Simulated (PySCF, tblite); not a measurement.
**C₅H₉BCl₂Si: geometry, infrared bands and NMR shifts**

Aim: predict the infrared bands and NMR shifts of C₅H₉BCl₂Si (`ClB(Cl)[Si@H]1CCC12CC2`).

Computed with tblite 0.8.0 and PySCF 2.14.0, with density-fitted response routines of our own, on a single molecule in the gas phase. Atoms count from 0, in the outputs and in this text.

**1. Starting geometry**

18 atoms, charge 0, multiplicity 1; geometry from: force field or distance geometry start.

Bonds of the start (Å): Cl0–B1 1.85, B1–Cl2 1.85, B1–Si3 1.94, Si3–C4 1.90, C4–C5 1.54, C5–C6 1.51, C6–C7 1.51, C7–C8 1.53, C6–Si3 1.83, C8–C6 1.51, Si3–H9 1.45, C4–H10 1.10, C4–H11 1.12, C5–H12 1.12, C5–H13 1.11, C7–H14 1.11, C7–H15 1.12, C8–H16 1.11, C8–H17 1.12.

**2. Optimising the geometry with GFN2-xTB**

Job settings and geometry (Å):

```
{"job": {"kind": "relax", "xc": "GFN2-xTB", "basis": "xTB"}, "charge": 0, "multiplicity": 1}
Cl     1.936000    -0.752100     2.621100
B      2.311100     0.338600     1.172900
Cl     3.453900     1.769200     1.406900
Si     1.257200     0.199900    -0.445000
C      0.647900    -1.569500    -0.786800
C     -0.819100    -1.291900    -0.396000
C     -0.534400     0.156100    -0.062200
C     -1.424900     1.219000    -0.658600
C     -1.347800     1.024400     0.859600
H      1.588500     1.011700    -1.605000
H      1.127200    -2.319400    -0.132500
H      0.741400    -1.825200    -1.869400
H     -1.119000    -1.868100     0.516700
H     -1.506900    -1.419300    -1.252800
H     -0.931600     2.151300    -1.006300
H     -2.397300     0.864600    -1.077700
H     -0.759300     1.804300     1.394400
H     -2.231800     0.512900     1.309000
```

Command:

```
OMP_NUM_THREADS=1 python probes_run.py task.json out
```

This one command runs all jobs of the session in turn.

The log of the run:

```text
step      E/eV     max force
  0    -743.61569    2.526
  1    -743.97980    1.533
  2    -744.22779    0.808
  3    -744.27750    0.642
  4    -744.33177    0.486
  5    -744.36426    0.525
  6    -744.38653    0.418
  7    -744.39866    0.262
  8    -744.40789    0.223
  9    -744.41437    0.202
 10    -744.41882    0.191
 11    -744.42222    0.145
 12    -744.42589    0.177
 13    -744.43008    0.176
 14    -744.43426    0.175
 15    -744.43758    0.131
 16    -744.43978    0.099
 17    -744.44136    0.096
 18    -744.44298    0.089
 19    -744.44498    0.134
 20    -744.44719    0.146
 21    -744.44900    0.110
 22    -744.45010    0.084
 23    -744.45067    0.059
 24    -744.45101    0.043
 25    -744.45122    0.033
 26    -744.45138    0.029
 27    -744.45154    0.032
 28    -744.45173    0.042
 29    -744.45193    0.043
 30    -744.45209    0.038
 31    -744.45224    0.037
 32    -744.45238    0.037
 33    -744.45252    0.033
 34    -744.45263    0.025
 35    -744.45272    0.028
 36    -744.45279    0.030
 37    -744.45286    0.025
 38    -744.45292    0.017
 39    -744.45297    0.015
 40    -744.45302    0.017
 41    -744.45306    0.021
 42    -744.45312    0.019
 43    -744.45319    0.019
 44    -744.45327    0.027
 45    -744.45338    0.032
 46    -744.45348    0.027
 47    -744.45358    0.021
 48    -744.45366    0.023
 49    -744.45372    0.021
 50    -744.45378    0.024
 51    -744.45385    0.023
 52    -744.45396    0.033
 53    -744.45410    0.043
 54    -744.45424    0.034
 55    -744.45434    0.019
 56    -744.45440    0.021
 57    -744.45448    0.028
 58    -744.45461    0.042
 59    -744.45476    0.041
 60    -744.45490    0.030
 61    -744.45500    0.025
 62    -744.45508    0.023
 63    -744.45517    0.032
 64    -744.45529    0.034
 65    -744.45541    0.041
 66    -744.45553    0.042
 67    -744.45566    0.036
 68    -744.45578    0.025
 69    -744.45587    0.018
 70    -744.45593    0.017
 71    -744.45600    0.024
 72    -744.45609    0.027
 73    -744.45619    0.024
 74    -744.45628    0.020
 75    -744.45636    0.018
 76    -744.45643    0.024
 77    -744.45649    0.019
 78    -744.45653    0.011
 79    -744.45656    0.010
 80    -744.45657    0.011
 81    -744.45659    0.013
 82    -744.45663    0.012
 83    -744.45667    0.017
 84    -744.45673    0.020
 85    -744.45681    0.022
 86    -744.45690    0.021
 87    -744.45698    0.017
 88    -744.45703    0.020
 89    -744.45709    0.022
 90    -744.45717    0.024
 91    -744.45727    0.024
 92    -744.45739    0.026
 93    -744.45756    0.032
 94    -744.45778    0.043
 95    -744.45811    0.053
 96    -744.45830    0.058
 97    -744.45883    0.053
 98    -744.45910    0.040
 99    -744.45948    0.037
100    -744.45961    0.035
101    -744.45996    0.039
102    -744.46014    0.028
103    -744.46028    0.031
104    -744.46039    0.032
105    -744.46052    0.030
106    -744.46064    0.021
107    -744.46072    0.017
108    -744.46079    0.020
109    -744.46084    0.018
110    -744.46088    0.015
111    -744.46089    0.008
```

Along the way: (not every step is listed)

| step | energy from step 0 (eV) | largest force (eV/Å) |
| --- | --- | --- |
| 0 | 0.0000 | 2.5260 |
| 1 | -0.3641 | 1.5327 |
| 2 | -0.6121 | 0.8076 |
| 3 | -0.6618 | 0.6419 |
| 4 | -0.7161 | 0.4862 |
| 5 | -0.7486 | 0.5250 |
| 6 | -0.7708 | 0.4177 |
| 7 | -0.7830 | 0.2618 |
| 8 | -0.7922 | 0.2229 |
| 17 | -0.8257 | 0.0957 |
| 26 | -0.8357 | 0.0295 |
| 35 | -0.8370 | 0.0277 |
| 44 | -0.8376 | 0.0266 |
| 53 | -0.8384 | 0.0427 |
| 62 | -0.8394 | 0.0230 |
| 71 | -0.8403 | 0.0244 |
| 80 | -0.8409 | 0.0114 |
| 89 | -0.8414 | 0.0217 |
| 98 | -0.8434 | 0.0400 |
| 106 | -0.8450 | 0.0215 |
| 107 | -0.8450 | 0.0175 |
| 108 | -0.8451 | 0.0204 |
| 109 | -0.8451 | 0.0185 |
| 110 | -0.8452 | 0.0147 |
| 111 | -0.8452 | 0.0084 |

Close pairs (by a distance rule), those that changed most:

| bond | before (Å) | after (Å) | change (Å) |
| --- | --- | --- | --- |
| Cl0–B1 | 1.851 | 1.719 | -0.132 |
| B1–Cl2 | 1.846 | 1.722 | -0.124 |
| Si3–C6 | 1.833 | 1.904 | +0.071 |
| B1–Si3 | 1.936 | 1.979 | +0.043 |
| C7–C8 | 1.533 | 1.495 | -0.038 |
| C7–H15 | 1.117 | 1.081 | -0.036 |
| C8–H17 | 1.116 | 1.081 | -0.035 |
| C8–H16 | 1.114 | 1.081 | -0.033 |

The final coordinates are the input of the step that follows.

**3. Vibrational analysis with GFN2-xTB**

Job settings and geometry (Å):

```
{"job": {"kind": "ir", "xc": "GFN2-xTB", "basis": "xTB"}, "charge": 0, "multiplicity": 1}
Cl     2.059692    -0.237331     2.715911
B      2.402603     0.503870     1.203223
Cl     3.733173     1.595059     1.151770
Si     1.294269     0.137102    -0.394967
C      0.666533    -1.656993    -0.698832
C     -0.809661    -1.222373    -0.608623
C     -0.596432     0.229277    -0.193285
C     -1.560085     1.330593    -0.519942
C     -1.392915     0.885568     0.896978
H      1.749446     0.791313    -1.633806
H      0.932873    -2.366654     0.081107
H      0.924240    -2.108180    -1.652152
H     -1.383548    -1.798540     0.117219
H     -1.311263    -1.294300    -1.573689
H     -1.167281     2.294331    -0.807867
H     -2.472243     1.062563    -1.033399
H     -0.886175     1.544067     1.587859
H     -2.191985     0.316943     1.350838
```

The log of the run:

```text
mode    cm-1     km/mol
  1      13.1      0.00
  2      40.9      0.20
  3      50.2      0.41
  4      87.1      0.81
  5     163.2      0.30
  6     191.8      0.61
  7     261.3      8.29
  8     271.7      7.41
  9     323.7      1.47
 10     360.4      1.07
 11     384.3      7.75
 12     465.9      5.86
 13     557.2     59.61
 14     580.6     20.12
 15     645.2    145.37
 16     705.1     26.95
 17     718.8     66.34
 18     743.1    105.67
 19     801.2      0.78
 20     844.9     29.56
 21     855.5      8.96
 22     896.2      5.23
 23     924.8      1.37
 24     962.9      4.45
 25    1032.0      0.31
 26    1043.7      5.93
 27    1064.6      0.42
 28    1074.1      0.61
 29    1115.6      2.36
 30    1147.4      0.11
 31    1159.5      1.44
 32    1195.5      1.85
 33    1208.2      0.15
 34    1268.9      0.05
 35    1384.7      1.53
 36    1439.1      0.05
 37    1463.4      2.06
 38    1485.9      0.43
 39    1489.2      1.43
 40    2192.4    355.23
 41    2975.2     19.72
 42    2991.8     39.81
 43    3009.5     44.59
 44    3030.1     26.50
 45    3069.7     13.92
 46    3072.9     17.76
 47    3077.2     35.85
 48    3092.0     57.72
```

Which atoms move in the most intense modes:

| cm⁻¹ | km/mol | atoms |
| --- | --- | --- |
| 557 | 59.6 | H9 74 % |
| 645 | 145.4 | H9 44 %, Si3 22 % |
| 719 | 66.3 | B1 61 %, C4 11 % |
| 743 | 105.7 | C4 37 %, Si3 21 %, H11 15 % |
| 2192 | 355.2 | H9 97 % |
| 2992 | 39.8 | H13 58 %, H12 37 % |
| 3010 | 44.6 | H10 84 % |
| 3092 | 57.7 | H14 43 %, H15 19 %, H17 17 %, H16 12 % |

**4. NMR shieldings: PBE0/pcSseg-1**

Settings changed since step 3:

```diff
@@ -1,2 +1,2 @@
-{"job": {"kind": "ir", "xc": "GFN2-xTB", "basis": "xTB"}, "charge": 0, "multiplicity": 1}
+{"job": {"kind": "nmr", "xc": "PBE0", "basis": "pcSseg-1"}, "charge": 0, "multiplicity": 1}
 Cl     2.059692    -0.237331     2.715911
```

Method: GIAO PBE0/pcSseg-1 NMR shielding, non-relativistic, gas phase.

The log of the run:

```text
coarse grid: 16968 points
cycle   1  E = -1429.8307155893  dE =  1.298e+00  |g| = 4.727e-01  |ddm| = 3.972e+00
cycle   2  E = -1429.7642202007  dE =  6.650e-02  |g| = 6.843e-01  |ddm| = 1.192e+00
cycle   3  E = -1429.8942762353  dE = -1.301e-01  |g| = 7.461e-02  |ddm| = 8.064e-01
cycle   4  E = -1429.8955083785  dE = -1.232e-03  |g| = 3.358e-02  |ddm| = 1.147e-01
cycle   5  E = -1429.8957696127  dE = -2.612e-04  |g| = 7.309e-03  |ddm| = 3.205e-02
cycle   6  E = -1429.8957820599  dE = -1.245e-05  |g| = 1.955e-03  |ddm| = 9.802e-03
cycle   7  E = -1429.8957828703  dE = -8.104e-07  |g| = 7.687e-04  |ddm| = 2.539e-03
final grid: 151016 points
cycle   8  E = -1429.9457733273  dE = -4.611e-05  |g| = 9.081e-03  |ddm| = 3.421e-02
cycle   9  E = -1429.9457589423  dE =  1.438e-05  |g| = 1.151e-02  |ddm| = 2.034e-02
cycle  10  E = -1429.9457940687  dE = -3.513e-05  |g| = 1.328e-03  |ddm| = 1.269e-02
cycle  11  E = -1429.9457944328  dE = -3.641e-07  |g| = 4.205e-04  |ddm| = 1.736e-03
cycle  12  E = -1429.9457944743  dE = -4.152e-08  |g| = 6.556e-05  |ddm| = 3.868e-04
cycle  13  E = -1429.9457944751  dE = -8.267e-10  |g| = 2.573e-05  |ddm| = 9.336e-05
converged SCF energy = -1429.9457944751

GIAO shielding tensors (ppm)
atom      isotropic    diamagn.    paramagn.     s11        s22        s33       span
  0 Cl     570.227    1148.524    -578.297    182.533    601.298    926.851    744.318
  1 B       26.067     195.454    -169.388    -40.981     23.880     95.301    136.282
  2 Cl     546.668    1146.808    -600.140    157.198    588.234    894.571    737.373
  3 Si     373.799     879.920    -506.121    343.962    385.314    392.122     48.160
  4 C      182.467     253.623     -71.156    171.263    180.693    195.445     24.182
  5 C      150.768     247.785     -97.018    125.875    146.922    179.506     53.631
  6 C      177.239     253.534     -76.295    141.106    160.073    230.538     89.432
  7 C      170.395     251.931     -81.536    134.089    175.757    201.337     67.248
  8 C      168.273     249.948     -81.675    129.491    174.480    200.849     71.358
  9 H       26.780      29.082      -2.302     22.974     26.037     31.329      8.355
 10 H       30.184      30.882      -0.698     26.698     28.085     35.769      9.072
 11 H       30.340      29.955       0.385     25.902     27.325     37.793     11.891
 12 H       29.504      31.729      -2.225     25.045     28.107     35.359     10.314
 13 H       29.182      31.435      -2.254     24.388     28.341     34.816     10.428
 14 H       31.179      31.132       0.047     25.179     28.230     40.129     14.950
 15 H       31.251      31.310      -0.059     25.915     27.897     39.940     14.025
 16 H       31.182      31.271      -0.089     25.830     28.504     39.211     13.381
 17 H       31.191      31.291      -0.100     26.415     27.821     39.338     12.923
```

Run time: 78 s. Hardware: 1 thread of Arm Neoverse N1, shared host; peak memory 1.1 GiB.

Shifts follow as δ = σ(reference) − σ, with reference shieldings (ppm) from runs at the same level and on the same kind of geometry: 1H TMS 31.72, 13C TMS 186.9, 29Si TMS 349.2, 11B BF3·OEt2 100.1, 35Cl HCl 950. The references are single molecules in the gas phase. Atoms listed in one row are averaged.

| atoms | environment | σ (ppm) | δ (ppm) | δ scaled to CDCl3 |
| --- | --- | --- | --- | --- |
| C5 | sp3 CH2 in a ring | 150.8 | 36.2 | 33.4 |
| C8 | three-membered-ring carbon | 168.3 | 18.7 | 16.3 |
| C7 | three-membered-ring carbon | 170.4 | 16.5 | 14.2 |
| C6 | three-membered-ring carbon | 177.2 | 9.7 | 7.5 |
| C4 | sp3 CH2 bonded to Si | 182.5 | 4.5 | 2.4 |
| H9 | hydrogen on a silicon bonded to 2 C, B, in a 4-membered ring | 26.78 | 4.94 | – |
| H13 | hydrogen on an sp3 CH2 in a ring | 29.18 | 2.54 | 2.50 |
| H12 | hydrogen on an sp3 CH2 in a ring | 29.50 | 2.21 | 2.19 |
| H10 | hydrogen on an sp3 CH2 bonded to Si | 30.18 | 1.53 | 1.55 |
| H11 | hydrogen on an sp3 CH2 bonded to Si | 30.34 | 1.38 | 1.40 |
| H14 | hydrogen on a three-membered-ring carbon | 31.18 | 0.54 | 0.61 |
| H16 | hydrogen on a three-membered-ring carbon | 31.18 | 0.54 | 0.61 |
| H17 | hydrogen on a three-membered-ring carbon | 31.19 | 0.53 | 0.60 |
| H15 | hydrogen on a three-membered-ring carbon | 31.25 | 0.47 | 0.54 |
| Cl0, Cl2 | chlorine bonded to B | 558 | 391 | – |
| B1 | boron bonded to 2 Cl, Si | 26.1 | 74.0 | – |
| Si3 | silicon bonded to 2 C, B, H, in a 4-membered ring | 373.8 | -24.6 | – |

The scaled column applies a straight-line fit of computed shieldings to shifts measured in CDCl3, with any fitted terms for Cl, Br or S neighbours (root-mean-square error 0.16 ppm for H, 1.9 ppm for C).

Charges from the same density, by scheme (e):

| atoms | Mulliken | IAO | Hirshfeld | ESP fit |
| --- | --- | --- | --- | --- |
| Cl0, Cl2 | -0.15 | -0.01 | -0.04 | -0.09 |
| B1 | 0.08 | -0.14 | 0.08 | 0.11 |
| Si3 | 0.81 | 0.71 | 0.27 | 0.44 |
| C4 | -0.52 | -0.52 | -0.16 | -0.48 |
| C5 | -0.07 | -0.25 | -0.07 | -0.02 |
| C6 | -0.67 | -0.24 | -0.08 | 0.04 |
| C7 | -0.14 | -0.28 | -0.09 | -0.24 |
| C8 | -0.14 | -0.28 | -0.10 | -0.41 |

Mayer bond orders: Cl0–B1 1.17, B1–Cl2 1.15, B1–Si3 0.89, Si3–C4 0.92, C4–C5 1.01, C5–C6 1.00, C6–C7 0.93, C7–C8 0.99, C6–Si3 0.82, C8–C6 0.92.

Ring of atoms Si3, C4, C5, C6: NICS(0) 1.9, NICS(1) 0.4, NICS(1)zz 5.0 ppm (means of both faces).

Ring of atoms C6, C7, C8: NICS(0) -44.6, NICS(1) -8.9, NICS(1)zz -21.9 ppm (means of both faces).

In rings of three or four atoms NICS is ruled by the nearby σ bonds, so it says little on aromaticity.

**5. Results**

| quantity | value |
| --- | --- |
| strongest single infrared mode (GFN2-xTB) | 2192 cm⁻¹, 355 km/mol |
| zero-point energy (GFN2-xTB) | 81.4 kcal/mol |
| 13C shifts against TMS (PBE0/pcSseg-1) | 36.2, 18.7, 16.5, 9.7, 4.5 ppm |
| 1H shifts against TMS (PBE0/pcSseg-1) | 4.94, 2.54, 2.21, 1.53, 1.38, 0.54, 0.54, 0.53, 0.47 ppm |
| 35Cl shifts against HCl (PBE0/pcSseg-1, means over atoms taken as alike) | 391 ppm |
| 11B shifts against BF3·OEt2 (PBE0/pcSseg-1) | 74.0 ppm |
| 29Si shifts against TMS (PBE0/pcSseg-1) | -24.6 ppm |

The optimisation took 111 steps and gained 0.845 eV; among the close pairs (by a distance rule), Cl0–B1 changed most, from 1.851 to 1.719 Å. No mode is imaginary among the 48: a minimum at this level. The strongest single mode, at 2192 cm⁻¹, moves mainly H9. Unscaled tight-binding wavenumbers are off by several per cent, some by more. Its intensities can rank the bands wrongly. At PBE0/pcSseg-1: The widest tensor belongs to Cl0, Cl2: span 741 ppm, with a paramagnetic part of -589 ppm.
